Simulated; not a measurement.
# ScSi2: the cost of one run

Computed with an electronic-structure code (DFT PBE, scalar-relativistic, plane waves, PAW, unless a step's input says otherwise).

### 1 The starting structure

Symmetry: P6/mmm, No. 191, hexagonal system. The conventional cell has a = 4.036 Å, b = 4.036 Å, c = 3.609 Å, α = 90.00°, β = 90.00°, γ = 120.00°. Sc (site symmetry 6/mmm) is surrounded by 12 Si at 2.95 Å. Si (site symmetry -6m2) is surrounded by 3 Si at 2.33 Å and 6 Sc at 2.95 Å.

Structure file:

```
Sc Si
1.0
     4.03637    0.00000    0.00000
    -2.01818    3.49560    0.00000
     0.00000    0.00000    3.60921
Sc Si
1 2
Cartesian
  0.0000 0.0000 0.0000
  0.0000 2.3304 1.8046
  2.0182 1.1652 1.8046
```

This cell was relaxed beforehand with the same method: volume 16.97 Å³/atom, gap on the mesh none (metal).

The unstrained cell was computed beforehand with the same settings: E(σ→0) = -3408.5615 eV for 3 atoms, gap none (metal).

### 2 At -1.0 %

input.yaml reads:

```yaml
crystal:
  lattice:
    - [3.9960042217, 0.0, 0.0]
    - [-1.9980021108, 3.5043361339, 0.0]
    - [0.0, 0.0, 3.6182326814]
  atoms:
    - { symbol: Sc, position: [0.0, 0.0, 0.0] }
    - { symbol: Si, position: [0.3333333333, 0.6666666667, 0.5] }
    - { symbol: Si, position: [0.6666666667, 0.3333333333, 0.5] }
basis:
  ecutwfc: 420
kpoints:
  mp_grid: { grid: [12, 12, 12] }
hamiltonian:
  xc: pbe
scf:
  occupations: { method: gaussian, width: 0.1 }
output:
  forces: true
  stress: true
  eigenvalues: true
relax:
  adjacent_minimum: "off"
  f_tol: 0.008
  max_steps: 40
  cell: { stress_tol: 0.015, fix: [a, angles] }
```

**Question.** How long does this run take on 1 thread of an Arm CPU, shared host, and how much memory does it need?

About 3.4 min, with a peak of 0.61 GiB.
